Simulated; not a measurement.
Run this with the DFT code, driven from Python and show what comes out.

`energy_c2h6alf.py`:
```python
'''Single point of C2H6AlF in a Gaussian basis.'''

from pathlib import Path
import argparse

import dft as az
import numpy as np

parser = argparse.ArgumentParser(description='Single point of C2H6AlF in a Gaussian basis.')
parser.add_argument('--basis', required=True, help='basis')
parser.add_argument('--xc', default='blyp', help='exchange-correlation functional')
args = parser.parse_args()

GEOMETRY = '''
C     0.30040    1.23570   -0.09910
C    -0.65460    0.10410    0.24190
Al    0.22700   -1.64090   -0.11000
F    -0.52810   -3.17570    0.24050
H    -0.28100    2.22570    0.07100
H     0.52560    1.26200   -1.18830
H     1.20230    1.25870    0.50980
H    -0.88950    0.17740    1.31000
H    -1.57160    0.16700   -0.32820
H     1.75260   -1.66510   -0.64460
'''

c2h6alf = az.Crystal.molecule()
for line in GEOMETRY.strip().splitlines():
    symbol, *xyz = line.split()
    c2h6alf = c2h6alf.atom(symbol, [float(v) for v in xyz])

calculation = (
    c2h6alf.calculation()
    .basis(gaussian=args.basis)
    .functional(args.xc)
    .accuracy('medium')
    .forces()
    .orbitals()
)
outcome = calculation.run(threads=1, runs_dir='out')
data = outcome.report

print('reference energy %16.6f eV' % data['reference_energy_ev'])
print('total energy     %16.6f eV' % data['free_energy_ev'])
print('occupied (up, down):', data['n_occupied'], ' virtual:', data['n_virtual'], ' frozen:', data['n_frozen'])

state = data['mean_field']['state']
print(f'mean field: {state["energy"]["hartree"]:.7f} Ha, <S^2> = {abs(state["spin_squared"]):.4f}, stability: {state.get("stability", {}).get("kind")}')

symbols = [site.symbol for site in c2h6alf.cartesian_sites]
print('forces (eV/A)')
for symbol, f in zip(symbols, data['forces_ev_ang']):
    print(f'  {symbol:2s} {f[0]:9.4f} {f[1]:9.4f} {f[2]:9.4f}')

charges = data['charge_distribution']
dipole = np.array(charges['dipole_moment_e_ang']) * 4.803205
print('dipole (D): {:.3f} {:.3f} {:.3f}, length {:.3f}'.format(*dipole, np.linalg.norm(dipole)))
print('atom  Mulliken   Lowdin')
for symbol, m, l in zip(symbols, charges['mulliken_charges_e'], charges['lowdin_charges_e']):
    print(f'{symbol:4s} {m:9.3f} {l:8.3f}')

lines = Path(data['orbitals_path']).read_text().splitlines()
field_of = lambda key: [line.split('=')[1].strip() for line in lines if line.startswith(key)]
orbitals = [(27.211386 * float(e), s, float(n)) for e, s, n in zip(field_of('Ene='), field_of('Spin='), field_of('Occup='))]
homo = max(e for e, _, n in orbitals if n > 0.5)
lumo = min(e for e, _, n in orbitals if n < 0.5)
print(f'HOMO {homo:.3f} eV, LUMO {lumo:.3f} eV, gap {lumo - homo:.3f} eV')
```

Output of `python energy_c2h6alf.py --basis def2-TZVP`:
```text
reference energy    -11488.316218 eV
total energy        -11488.316218 eV
occupied (up, down): [20, 20]  virtual: [146, 146]  frozen: 0
mean field: -422.1878340 Ha, <S^2> = 0.0000, stability: minimum
forces (eV/A)
  C    -1.4019    2.0927   -0.7931
  C     0.6768   -0.9919    0.3914
  Al   -0.2286   -1.0521    0.3419
  F     0.6034    1.2779   -0.3341
  H     1.0331   -1.0340   -0.0727
  H     0.3390   -0.0844    0.4871
  H     0.2579   -0.0138   -0.0566
  H    -0.3584   -0.1778    0.0959
  H    -0.5517    0.1245   -0.1345
  H    -0.3697   -0.1412    0.0746
dipole (D): 0.034 2.070 -0.226, length 2.082
atom  Mulliken   Lowdin
C       -0.298   -0.181
C       -0.325   -0.196
Al       0.586   -0.524
F       -0.369    0.348
H        0.094    0.101
H        0.100    0.095
H        0.107    0.088
H        0.103    0.131
H        0.107    0.124
H       -0.106    0.012
HOMO -6.368 eV, LUMO -1.771 eV, gap 4.596 eV
```

What to keep in mind:
- These settings explore the input space; basis and method may be short of convergence.
- The geometry is a force-field or estimated start, not a minimum of this method, and the basis set is short of its limit.
- The Löwdin charges here are taken after orthogonalising the functions within each atom; they differ from plain Löwdin charges, and their signs can be unphysical.
- Levels such as HOMO and LUMO are orbital energies: with these approximate functionals they aren't the ionisation energy and electron affinity, and their gap isn't the fundamental gap.
- Run time: 4.3 s on 1 thread of Intel(R) Xeon(R) Platinum 8375C CPU @ 2.90GHz (Ice Lake) (shared host), peak memory 0.25 GiB.

(A comment or docstring line of the script was reworded after the run, the code is as it ran; lines on the test bed's own set-up are left out of the output.)
